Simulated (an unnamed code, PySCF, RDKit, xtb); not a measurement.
# Solving CH4ClGeLi, step by step

Only the formula CH4ClGeLi is given. Aim: find the structure of lowest free energy at 298.15 K, then its properties.

Plan: many cheap relaxations first (GFN2-xTB), then density-functional screening, relaxation at B3LYP-D3(BJ)/def2-SVP, vibrations and a final energy. The numbers are computed, not measured.

9 further runs of the same task are left out: 9 set aside as unsound or not needed.

**1. Possible bonding patterns**

A program enumerates the bonding patterns with one Lewis structure each (two rings at most, one unusual centre or charged pair), with their diastereomers. O–O, O–halogen and N–halogen bonds and N–N–N chains are not drawn. That gives 12 candidates.

```
label                  SMILES     spin
 c017    [CH3][GeH+][Li-][Cl]  singlet
 c174   [CH2+][Li-][GeH2][Cl]  singlet
 c257       [Li][GeH2][CH2]Cl  singlet
 c331      Cl[CH+][Li-][GeH3]  singlet
 c399    [Cl][Li-][CH+][GeH3]  singlet
 c440    [CH3][Li-][GeH+][Cl]  singlet
 c458     [LiH-][GeH+][CH2]Cl  singlet
 c590     [Li][CH2][GeH2][Cl]  singlet
 c697  [LiH-][Ge+]([CH3])[Cl]  singlet
 c713   [Li][Ge@H]([CH3])[Cl]  singlet
 c772     [Li][C@H](Cl)[GeH3]  singlet
 c777     Cl[CH2][Li-][GeH2+]  singlet
```

Candidates are built by distance geometry, with a force field where one applies, in up to four conformers (letters a to d). 10 starts with atoms placed at random are added, to find patterns that the rules miss.

**2. First filter: tight binding**

All 23 starts are relaxed the same way. One of them, c713a (enumerated, embedded by distance geometry and UFF), in full:

File start.xyz:

```xyz
8
c713a
C      1.011320     1.034398    -2.208776
Cl    -2.079322    -0.007141    -1.299410
Ge    -0.410668     1.321334    -0.919279
Li    -1.262875     3.719528    -1.121901
H      0.122219     1.146934     0.505320
H      1.863238     1.789003    -2.071983
H      0.600101     1.191923    -3.215005
H      1.378961     0.045788    -2.149833
```

Command:

```bash
$ xtb start.xyz --gfn 2 --opt
```

Output, cut to the lines that bear on the results:

```text
* xtb version 6.7.1
[...]
          :  # basis functions                  32          :
[...]
          :  # electrons                        20          :
[...]
          :  Hamiltonian                  GFN2-xTB          :
[...]
          :  net charge                          0          :
          :  unpaired electrons                  0          :
[...]
   *** convergence criteria satisfied after 16 iterations ***
[...]
   *** GEOMETRY OPTIMIZATION CONVERGED AFTER 28 ITERATIONS ***
[...]
   *** convergence criteria satisfied after 3 iterations ***
[...]
         ::                     SUMMARY                     ::
         :::::::::::::::::::::::::::::::::::::::::::::::::::::
         :: total energy             -10.991141334507 Eh    ::
         :: gradient norm              0.000836660775 Eh/a0 ::
         :: HOMO-LUMO gap              2.650359394810 eV    ::
         ::.................................................::
         :: SCC energy               -11.060448579856 Eh    ::
         :: -> isotropic ES            0.041253089682 Eh    ::
         :: -> anisotropic ES         -0.000237074888 Eh    ::
         :: -> anisotropic XC          0.001476331051 Eh    ::
         :: -> dispersion             -0.004665827985 Eh    ::
         :: repulsion energy           0.069307245349 Eh    ::
         :: add. restraining           0.000000000000 Eh    ::
         :: total charge               0.000000000000 e     ::
         :::::::::::::::::::::::::::::::::::::::::::::::::::::
[...]
        10        2.0000           -0.3449201              -9.3858 (HOMO)
        11                         -0.2475212              -6.7354 (LUMO)
[...]
     #   Z          covCN         q      C6AA      α(0)
     1   6 C        3.652    -0.166    24.088     7.048
     2  17 Cl       1.427    -0.436   113.508    16.300
     3  32 Ge       3.322     0.124   183.589    25.033
     4   3 Li       1.503     0.531    33.573    17.526
     5   1 H        0.901    -0.124     6.508     3.991
     6   1 H        0.925     0.022     2.703     2.571
     7   1 H        0.925     0.011     2.880     2.654
     8   1 H        0.925     0.039     2.457     2.451
[...]
     #   Z sym  total        # sym  WBO       # sym  WBO       # sym  WBO
 ---------------------------------------------------------------------------
     1   6 C    3.964 --     7 H    0.971     6 H    0.969     8 H    0.967
                             3 Ge   0.951
     2  17 Cl   1.020 --     3 Ge   0.604     4 Li   0.392
     3  32 Ge   2.814 --     1 C    0.951     5 H    0.875     2 Cl   0.604
                             4 Li   0.312
     4   3 Li   0.865 --     2 Cl   0.392     3 Ge   0.312
     5   1 H    0.985 --     3 Ge   0.875
     6   1 H    1.000 --     1 C    0.969
     7   1 H    1.000 --     1 C    0.971
     8   1 H    0.998 --     1 C    0.967
 ---------------------------------------------------------------------------
[...]
molecular dipole:
                 x           y           z       tot (Debye)
 q only:       -1.669       1.678      -0.346
   full:       -1.677       1.335      -0.604       5.660
molecular quadrupole (traceless):
[...]
          | TOTAL ENERGY              -10.991141334507 Eh   |
          | GRADIENT NORM               0.000836660775 Eh/α |
          | HOMO-LUMO GAP               2.650359394810 eV   |
           -------------------------------------------------
[...]
```

**3. What the search left**

22 of the 23 relaxations converged; 3 ended on a minimum already found. 19 distinct structures remain:

| label | start | SMILES after | spin | energy (kcal/mol) | note |
| --- | --- | --- | --- | --- | --- |
| c678 | random and drawn | [H]1[LiH][Cl][Ge][CH2]1 ‡ | singlet | 0.0 |  |
| c147 | random | [LiH][Cl][Ge][CH3] ‡ | singlet | 0.1 |  |
| c017a | drawn | [LiH][Cl][Ge][CH3] ‡ | singlet | 8.0 | bonds changed |
| c713a | drawn | [Li][Cl][GeH][CH3] ‡ | singlet | 27.5 | bonds changed |
| c984 | random and drawn | [H]1[Ge][CH]2[H][LiH]1[Cl]2 ‡ | singlet | 45.2 |  |
| c458a | drawn | [LiH]1[Cl][CH2][GeH]1 ‡ | singlet | 51.8 | bonds changed |
| c983 | random | [Cl][GeH].[Li][CH3] ‡ | singlet | 55.4 | fell apart |
| c785 | random | [H][H].[Li]1[CH2][Ge][Cl]1 ‡ | singlet | 57.5 | loosely bound |
| c701 | random | [Cl][CH]1[H][LiH][H][Ge]1 ‡ | singlet | 59.3 | H-bridged |
| c590a | drawn | [Li][CH2][GeH2][Cl] | singlet | 67.0 |  |
| c257a | drawn | [Li][GeH2][CH2]Cl | singlet | 81.0 |  |
| c896 | random | [H][H].[LiH]1[Cl][CH][Ge]1 ‡ | singlet | 92.9 | fell apart |
| c772a | drawn | [GeH3][CH]1[Li][Cl]1 ‡ | singlet | 93.3 | bonds changed |
| c248 | random | [LiH]1[CH]2[GeH2][Cl]12 ‡ | singlet | 96.0 |  |
| c440a | drawn | [CH3][Ge][Li][ClH] ‡ | singlet | 107.7 | bonds changed |
| c399a | drawn | [Cl][Li][CH][GeH3] ‡ | singlet | 129.5 |  |
| c892 | random | [ClH][Li][CH][GeH2] ‡ | singlet | 136.2 |  |
| c331a | drawn | [GeH3][Li]1[CH][Cl]1 ‡ | singlet | 141.8 | bonds changed |
| c477 | random | [ClH].[Li][CH][GeH2] ‡ | singlet | 144.5 | fell apart |

‡ marks the bonded skeleton alone, with all bonds drawn single: no Lewis structure was assigned that passes a check against the bond lengths.

**4. Screening with a density functional**

A choice of the minima (the low ones first, few conformers of a pattern, up to a cap) and the lowest that fell apart get a single point at r2SCAN-D4/def2-SVP on the tight-binding geometry, and one at HF/STO-3G for comparison. The lowest singlets are also tried as triplets at the same geometry (label ending in t). The first, c678:

File input.yaml:

```yaml
crystal:
  periodic: [false, false, false]
  atoms:
    - {symbol: C, position_ang: [0.768780, 0.067108, -0.319308]}
    - {symbol: Cl, position_ang: [-1.189864, 0.533211, 2.038000]}
    - {symbol: Ge, position_ang: [0.863989, 0.976592, 1.495976]}
    - {symbol: Li, position_ang: [-1.466474, 0.803118, -0.191475]}
    - {symbol: H, position_ang: [0.110840, -0.804744, -0.326391]}
    - {symbol: H, position_ang: [0.385835, 0.789017, -1.050322]}
    - {symbol: H, position_ang: [-2.605903, 0.963166, -1.031043]}
    - {symbol: H, position_ang: [1.748877, -0.252938, -0.680409]}
basis:
  gaussian:
    orbitals: def2-SVP
hamiltonian:
  xc: r2scan
  dispersion: d4
scf:
  lower_state_search: "off"
```

Command:

```bash
$ dft run input.yaml --threads 2 --pin off --max-ram 4350MiB --events-out events.jsonl --progress --plain --runs-dir runs
```

Output, cut to the lines that bear on the results:

```text
Warning: RAYON_NUM_THREADS=2 ignored (pool sized by the plan → 2); use --threads N
Functional definition: r2SCAN
  name "r2SCAN"
[...]
1072 factors; their error is unknown
[...]
mean field -70333.48258975 eV, -2584.7078114265 hartree, gradient 6.6e-6 eV, S^2 0.000000; 0 other end points of the search recorded, 0 dependent functions left out
reference -70333.48261309 eV, -2584.7078122844 hartree; 31, 31 occupied and 62, 62 virtual orbitals, 1072 factors
Total energy: -70333.52282671 eV, -2584.7092901077 hartree
Checks for a lower state left out: stability, starts, cluster_reference, orbital_swaps, neighbouring_geometries, increment
```

It took 1.9 s on 2 threads of Intel Xeon at 2.70GHz, shared host.

Relative energies in kcal/mol, each column from its lowest structure that stays in one piece:

| label | SMILES | spin | GFN2-xTB | HF/STO-3G | r2SCAN-D4/def2-SVP |
| --- | --- | --- | --- | --- | --- |
| c713a | [Li][Cl][GeH][CH3] ‡ | singlet | 27.5 | 0.0 | 0.0 |
| c017a | [LiH][Cl][Ge][CH3] ‡ | singlet | 8.0 | 35.2 | 30.8 |
| c983 | [Cl][GeH].[Li][CH3] ‡ | singlet | 55.4 | 104.0 | 49.6 |
| c147 | [LiH][Cl][Ge][CH3] ‡ | singlet | 0.1 | 51.5 | 57.9 |
| c678 | [H]1[LiH][Cl][Ge][CH2]1 ‡ | singlet | 0.0 | 52.8 | 58.1 |
| c713at | [Li][Cl][GeH][CH3] ‡ | triplet | – | – | 72.3 |
| c017at | [LiH][Cl][Ge][CH3] ‡ | triplet | – | – | 83.9 |

‡ marks the bonded skeleton alone, with all bonds drawn single: no Lewis structure was assigned that passes a check against the bond lengths.

**5. Refinement at B3LYP-D3(BJ)/def2-SVP**

3 candidates are relaxed at B3LYP-D3(BJ)/def2-SVP (chosen among the lowest in one piece). The first, c713a:

File input.yaml:

```yaml
crystal:
  periodic: [false, false, false]
  atoms:
    - {symbol: C, position_ang: [1.125112, 1.289880, -2.223431]}
    - {symbol: Cl, position_ang: [-1.659225, 0.082945, -1.019127]}
    - {symbol: Ge, position_ang: [-0.210184, 2.052478, -0.923638]}
    - {symbol: Li, position_ang: [-2.703578, 1.889180, -1.271082]}
    - {symbol: H, position_ang: [0.517891, 1.477018, 0.375950]}
    - {symbol: H, position_ang: [2.064138, 1.835657, -2.160373]}
    - {symbol: H, position_ang: [0.760030, 1.371377, -3.247015]}
    - {symbol: H, position_ang: [1.328789, 0.243233, -2.012153]}
basis:
  gaussian: {orbitals: def2-SVP}
total_charge: 0
magnetization: {spin_polarized: false}
hamiltonian: {xc: {name: B3LYP}, dispersion: d3bj}
scf: {lower_state_search: off}
relax: {f_tol: 0.003}
```

Command:

```bash
$ dft run input.yaml --threads 2 --pin off --max-ram 4350MiB --events-out events.jsonl --progress --plain --runs-dir runs
```

Output, cut to the lines that bear on the results:

```text
Warning: RAYON_NUM_THREADS=2 ignored (pool sized by the plan → 2); use --threads N
[...]
Functional definition: B3LYP
  name "B3LYP"
[...]
1027 factors; integrals over basis functions are off by at most 3.9e-4 eV
[...]
mean field -70339.66393310 eV, -2584.9349716047 hartree, gradient 3.4e-6 eV, S^2 0.000000; 0 other end points of the search recorded, 0 dependent functions left out
[...]
reference -70339.66423073 eV, -2584.9349825426 hartree; 31, 31 occupied and 62, 62 virtual orbitals, 1027 factors
relax step   1: F+E_penalty+E_count = -70340.00394053 eV  Δ(F+E_penalty+E_count) = +0.000e0 eV  max|allowed force component| = 5.214e-1 eV/Å  Δτ_max = 0.0000 Å  (15 SCF iters, accepted)
[...]
relax step   4: F+E_penalty+E_count = -70340.09164868 eV  Δ(F+E_penalty+E_count) = -2.987e-3 eV  max|allowed force component| = 5.759e-2 eV/Å  Δτ_max = 0.0254 Å  (20 SCF iters, accepted)
[...]
Total energy: -70340.09324650 eV, -2584.9507485813 hartree
Atom 0 at     1.142335     1.281693    -2.239707 Å, force     0.000660    -0.000410     0.000035 eV/Å
Atom 1 at    -1.802047     0.011521    -1.043708 Å, force     0.000367     0.000422    -0.000113 eV/Å
Atom 2 at    -0.206982     1.941754    -0.922448 Å, force    -0.000442     0.000106    -0.000235 eV/Å
Atom 3 at    -2.641416     1.993587    -1.236532 Å, force    -0.000146    -0.000126     0.000150 eV/Å
Atom 4 at     0.501912     1.507375     0.418872 Å, force    -0.000087     0.000002    -0.000068 eV/Å
Atom 5 at     2.027078     1.940041    -2.194383 Å, force    -0.000061    -0.000092     0.000054 eV/Å
Atom 6 at     0.741065     1.308935    -3.263552 Å, force    -0.000386     0.000095     0.000465 eV/Å
Atom 7 at     1.461028     0.256861    -1.999411 Å, force     0.000094     0.000003    -0.000288 eV/Å
Dipole moment:    -0.724944     0.591893    -0.209655 e Å
Checks for a lower state left out: stability, starts, cluster_reference, orbital_swaps, neighbouring_geometries, increment
```

It took 32 s on 2 threads of Intel Xeon at 2.70GHz, shared host.

Energy change by step (eV): 0.0000, -0.0514, -0.0847, -0.0877, -0.0885, -0.0888, -0.0889, -0.0861, -0.0890, -0.0890, -0.0890, -0.0890.

After the run. Bond lengths: C1–Ge3 1.998 Å, Cl2–Li4 2.161 Å, Ge3–H5 1.578 Å, C1–H6 1.104 Å, C1–H7 1.100 Å, C1–H8 1.100 Å. Angles: C1–Ge3–H5 99.6°, Ge3–C1–H6 108.5°, Ge3–C1–H7 111.0°, Ge3–C1–H8 111.1°, H6–C1–H7 108.4°, H6–C1–H8 108.3°, H7–C1–H8 109.4°.

**6. The relaxed candidates**

```csv
label,spin,r2SCAN-D4/def2-SVP (kcal/mol),"B3LYP-D3(BJ)/def2-SVP, relaxed (kcal/mol)",time,note
c017a,singlet,30.8,0.0,63 s,H-bridged
c713a,singlet,0.0,3.8,32 s,
c147,singlet,57.9,43.4,43 s,
```

c017a: Bond lengths: C1–Ge3 2.083 Å, Cl2–Li4 2.182 Å, C1–H5 1.115 Å, C1–H6 1.104 Å, C1–H7 1.101 Å, Ge3–H8 1.669 Å. Angles: C1–Ge3–H8 89.8°, Ge3–C1–H5 122.3°, Ge3–C1–H6 107.1°, Ge3–C1–H7 107.9°, H5–C1–H6 105.5°, H5–C1–H7 105.2°, H6–C1–H7 108.1°. H8 bridges Ge3 and Li4 (1.669 and 1.837 Å).

c713a: Bond lengths: C1–Ge3 1.998 Å, Cl2–Li4 2.161 Å, Ge3–H5 1.578 Å, C1–H6 1.104 Å, C1–H7 1.100 Å, C1–H8 1.100 Å. Angles: C1–Ge3–H5 99.6°, Ge3–C1–H6 108.5°, Ge3–C1–H7 111.0°, Ge3–C1–H8 111.1°, H6–C1–H7 108.4°, H6–C1–H8 108.3°, H7–C1–H8 109.4°.

c147: Bond lengths: C1–Ge3 1.970 Å, Cl2–Ge3 2.330 Å, Cl2–Li4 2.321 Å, C1–H5 1.102 Å, C1–H6 1.105 Å, Li4–H7 1.619 Å, C1–H8 1.119 Å. Angles: C1–Ge3–Cl2 96.0°, Ge3–Cl2–Li4 102.7°, Ge3–C1–H5 110.5°, Ge3–C1–H6 109.6°, Ge3–C1–H8 111.1°, Cl2–Li4–H7 137.5°, H5–C1–H6 108.9°, H5–C1–H8 110.3°, H6–C1–H8 106.3°.

**7. Are they minima? Harmonic frequencies**

The lowest few in one piece go on as finalists. Harmonic vibrations at B3LYP-D3(BJ)/def2-SVP test each finalist and give the zero-point energy and the thermal terms. The first, c017a:

File input.yaml:

```yaml
crystal:
  periodic: [false, false, false]
  atoms:
    - {symbol: C, position_ang: [-1.229208, 0.559521, 1.904256]}
    - {symbol: Cl, position_ang: [-3.799513, -1.325550, 2.346704]}
    - {symbol: Ge, position_ang: [-3.233999, 0.927758, 1.475838]}
    - {symbol: Li, position_ang: [-2.261197, -1.288852, 0.800044]}
    - {symbol: H, position_ang: [-0.721761, -0.389405, 1.612043]}
    - {symbol: H, position_ang: [-0.642407, 1.365437, 1.430755]}
    - {symbol: H, position_ang: [-1.096415, 0.634394, 2.994277]}
    - {symbol: H, position_ang: [-3.052318, 0.164123, 0.002470]}
basis:
  gaussian:
    orbitals: def2-SVP
hamiltonian:
  xc: {name: B3LYP}
  dispersion: d3bj
scf:
  lower_state_search: off
phonons: {}
```

Command:

```bash
$ dft run input.yaml --threads 2 --pin off --max-ram 4350MiB --events-out events.jsonl --progress --plain --runs-dir runs
```

Output, cut to the lines that bear on the results:

```text
Warning: RAYON_NUM_THREADS=2 ignored (pool sized by the plan → 2); use --threads N
[... 2 set-up lines as earlier in the session ...]
[...]
1029 factors; integrals over basis functions are off by at most 4.1e-4 eV
[...]
mean field -70339.88270640 eV, -2584.9430113754 hartree, gradient 3.6e-6 eV, S^2 0.000000; 0 other end points of the search recorded, 0 dependent functions left out
[...]
reference -70339.88302422 eV, -2584.9430230548 hartree; 31, 31 occupied and 62, 62 virtual orbitals, 1029 factors
[...]
1029 factors; integrals over basis functions are off by at most 4.1e-4 eV
mean field -70339.88263219 eV, -2584.9430086481 hartree, gradient 1.6e-6 eV, S^2 0.000000; 0 other end points of the search recorded, 0 dependent functions left out
[...]
reference -70339.88295001 eV, -2584.9430203279 hartree; 31, 31 occupied and 62, 62 virtual orbitals, 1029 factors
[...]
Atom 1 at    -3.799513    -1.325550     2.346704 Å, force    -0.000075     0.000129     0.001887 eV/Å
Atom 2 at    -3.233999     0.927758     1.475838 Å, force    -0.000332     0.001293    -0.000992 eV/Å
Atom 3 at    -2.261197    -1.288852     0.800044 Å, force     0.000892    -0.000327    -0.001804 eV/Å
Atom 4 at    -0.721761    -0.389405     1.612043 Å, force    -0.000334     0.000390     0.000337 eV/Å
Atom 5 at    -0.642407     1.365437     1.430755 Å, force    -0.001162     0.000029     0.001079 eV/Å
Atom 6 at    -1.096415     0.634394     2.994277 Å, force     0.000098     0.000143     0.000591 eV/Å
Atom 7 at    -3.052318     0.164123     0.002470 Å, force     0.000246    -0.000006     0.000259 eV/Å
Dipole moment:     0.718810    -0.346585    -0.486815 e Å
Vibrations: 151.53 197.30 220.79 235.78 356.40 477.12 501.67 631.49 735.83 827.21 970.53 1264.76 1413.10 1455.97 1593.75 2920.44 3061.56 3129.22 cm⁻¹, zero-point energy 1.248797 eV
Checks for a lower state left out: stability, starts, cluster_reference, orbital_swaps, neighbouring_geometries, increment
```

It took 1.9 min on 2 threads of Intel Xeon at 2.70GHz, shared host.

**8. Zero-point energy and free-energy terms**

At 298.15 K and 1 atm, ideal gas, rigid rotor and harmonic oscillator:

```csv
label,SMILES,spin,point group,lowest mode (cm⁻¹),zero-point (kcal/mol),G − E (kcal/mol)
c017a,[H]1[CH2][Ge]2[H][Li]1[Cl]2 ‡,singlet,C1,152,28.8,9.3
c713a,[Li][Cl][GeH][CH3] ‡,singlet,C1,113,28.8,8.7
c147,[LiH][Cl][Ge][CH3] ‡,singlet,C1,68,26.0,5.4
```

Chiral structures get −RT ln 2 for their mirror image.

‡ marks the bonded skeleton alone, with all bonds drawn single: no Lewis structure was assigned that passes a check against the bond lengths.

**9. The final energy**

Each finalist gets a single point at CCSD(T)/def2-TZVP.

c017a, CCSD(T)/def2-TZVP:

File input.yaml:

```yaml
crystal:
  periodic: [false, false, false]
  atoms:
    - symbol: C
      position_ang: [-1.229208, 0.559521, 1.904256]
    - symbol: Cl
      position_ang: [-3.799513, -1.325550, 2.346704]
    - symbol: Ge
      position_ang: [-3.233999, 0.927758, 1.475838]
    - symbol: Li
      position_ang: [-2.261197, -1.288852, 0.800044]
    - symbol: H
      position_ang: [-0.721761, -0.389405, 1.612043]
    - symbol: H
      position_ang: [-0.642407, 1.365437, 1.430755]
    - symbol: H
      position_ang: [-1.096415, 0.634394, 2.994277]
    - symbol: H
      position_ang: [-3.052318, 0.164123, 0.002470]
basis:
  gaussian:
    orbitals: def2-TZVP
correlation:
  method: ccsd_t
  frozen_orbitals: {Cl: 5, Li: 0, C: 1, H: 0, Ge: 9}
```

Command:

```bash
$ dft run input.yaml --threads 2 --pin off --max-ram 4350MiB --events-out events.jsonl --progress --plain --runs-dir runs
```

Output, cut to the lines that bear on the results:

```text
Warning: RAYON_NUM_THREADS=2 ignored (pool sized by the plan → 2); use --threads N
Functional definition: HF
  name "HF"
[...]
1086 factors; integrals over basis functions are off by at most 1.2e-3 eV
[...]
mean field -70276.29349180 eV, -2582.6061508409 hartree, gradient 7.7e-6 eV, S^2 0.000000; 0 other end points of the search recorded, 0 dependent functions left out
15 core orbitals not correlated: weight in the atoms' cores, before any rotation towards them, 1.000 or more for the frozen orbitals, at most 0.000 for the correlated occupied ones
reference -70276.29349180 eV, -2582.6061508409 hartree; 16, 16 occupied and 123, 123 virtual orbitals, 1086 factors
second order -17.72940440 eV of doubles, -0.00000000 eV of singles
cycle   1  -18.31843669 eV  change   -5.9e-1 eV  update   9.4e-2
[...]
cycle   9  -18.88571561 eV  change    1.4e-5 eV  update   2.8e-5
perturbative correction -0.72192477 eV, -0.0265302459 hartree
Total energy: -70295.90113218 eV, -2583.3267183343 hartree
```

It took 46 s on 2 threads of Intel Xeon at 2.70GHz, shared host; peak memory 1.1 GiB.

**10. c713a at CCSD(T)/def2-TZVP**

File input.yaml:

```yaml
basis:
  gaussian: {orbitals: def2-TZVP}
crystal:
  periodic: [false, false, false]
  atoms:
    - {symbol: C, position_ang: [1.142335, 1.281693, -2.239707]}
    - {symbol: Cl, position_ang: [-1.802047, 0.011521, -1.043708]}
    - {symbol: Ge, position_ang: [-0.206982, 1.941754, -0.922448]}
    - {symbol: Li, position_ang: [-2.641416, 1.993587, -1.236532]}
    - {symbol: H, position_ang: [0.501912, 1.507375, 0.418872]}
    - {symbol: H, position_ang: [2.027078, 1.940041, -2.194383]}
    - {symbol: H, position_ang: [0.741065, 1.308935, -3.263552]}
    - {symbol: H, position_ang: [1.461028, 0.256861, -1.999411]}
correlation: {method: ccsd_t, frozen_orbitals: {Cl: 5, Li: 0, C: 1, H: 0, Ge: 9}}
```

Command:

```bash
$ dft run input.yaml --threads 2 --pin off --max-ram 4350MiB --events-out events.jsonl --progress --plain --runs-dir runs
```

Output, cut to the lines that bear on the results:

```text
Warning: RAYON_NUM_THREADS=2 ignored (pool sized by the plan → 2); use --threads N
[... 2 set-up lines as earlier in the session ...]
[...]
1086 factors; integrals over basis functions are off by at most 1.3e-3 eV
[...]
mean field -70276.38305621 eV, -2582.6094422724 hartree, gradient 8.5e-6 eV, S^2 0.000000; 0 other end points of the search recorded, 0 dependent functions left out
15 core orbitals not correlated: weight in the atoms' cores, before any rotation towards them, 1.000 or more for the frozen orbitals, at most 0.000 for the correlated occupied ones
reference -70276.38305621 eV, -2582.6094422724 hartree; 16, 16 occupied and 123, 123 virtual orbitals, 1086 factors
second order -17.64687478 eV of doubles, -0.00000000 eV of singles
cycle   1  -18.23572750 eV  change   -5.9e-1 eV  update   9.3e-2
[...]
cycle   9  -18.79995134 eV  change    6.6e-6 eV  update   2.0e-5
perturbative correction -0.70633066 eV, -0.0259571731 hartree
Total energy: -70295.88933821 eV, -2583.3262849141 hartree
```

Run time: 38 s. Hardware: 2 threads of Intel Xeon at 2.70GHz, shared host; peak memory 1.1 GiB.

For c147 the log finds that unrestricted Hartree-Fock orbitals lie lower, a sign to watch the closed-shell reference there.

[end of part 1 of 2]
